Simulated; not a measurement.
# HfBe2: the cost of one run

Program: an electronic-structure code. Level of theory: DFT PBE, scalar-relativistic, plane waves, PAW. These are calculated values, not measurements.

## Step 1: The structure to begin with

It takes space group R-3m (No. 166, trigonal). Conventional cell: a = 3.125 Å, b = 3.125 Å, c = 14.159 Å, α = 90.00°, β = 90.00°, γ = 120.00°. Hf (site symmetry -3m) has 6 Be at 2.16 Å as nearest neighbours. Around Be (site symmetry 3m) lie 3 Hf at 2.16 Å.

Coordinates:

```
Hf Be
1.0
     1.56269    0.90222    4.71973
    -1.56269    0.90222    4.71973
     0.00000   -1.80444    4.71973
Hf Be
1 2
Direct
  0.00000 0.00000 0.00000
  0.75000 0.75000 0.75000
  0.25000 0.25000 0.25000
```

This is candidate A: cadmium chloride type (R-3m, No. 166).

(A quick probe on a coarse mesh, which set the mesh and smearing, is not shown.)

## Step 3: Rough relaxation on the coarse mesh (candidate A)

input.yaml

```yaml
crystal:
  lattice:
    - [1.5626928856, 0.9022211582, 4.7197322715]
    - [-1.5626928856, 0.9022211582, 4.7197322715]
    - [0.0, -1.8044423163, 4.7197322715]
  atoms:
    - { symbol: Hf, position: [0.0, 0.0, 0.0] }
    - { symbol: Be, position: [0.75, 0.75, 0.75] }
    - { symbol: Be, position: [0.25, 0.25, 0.25] }
basis:
  ecutwfc: 420
kpoints:
  mp_grid: { grid: [6, 6, 6] }
hamiltonian:
  xc: pbe
scf:
  occupations: { method: gaussian, width: 0.1 }
  lower_state_search: "off"
output:
  forces: true
  stress: true
  eigenvalues: true
relax:
  adjacent_minimum: "off"
  f_tol: 0.04
  max_steps: 70
  cell: { stress_tol: 0.4 }
```

Run with:

```bash
$ dft run input.yaml --threads 1 --pin off --max-ram 2560MiB --backend cpu --events-out ev --progress --plain --runs-dir out
```

**Question.** How long does this run take on 1 thread of Intel Xeon 6975P-C (Granite Rapids), shared host, and how much memory does it need?

About 7.8 s, with a peak of 0.4 GiB.
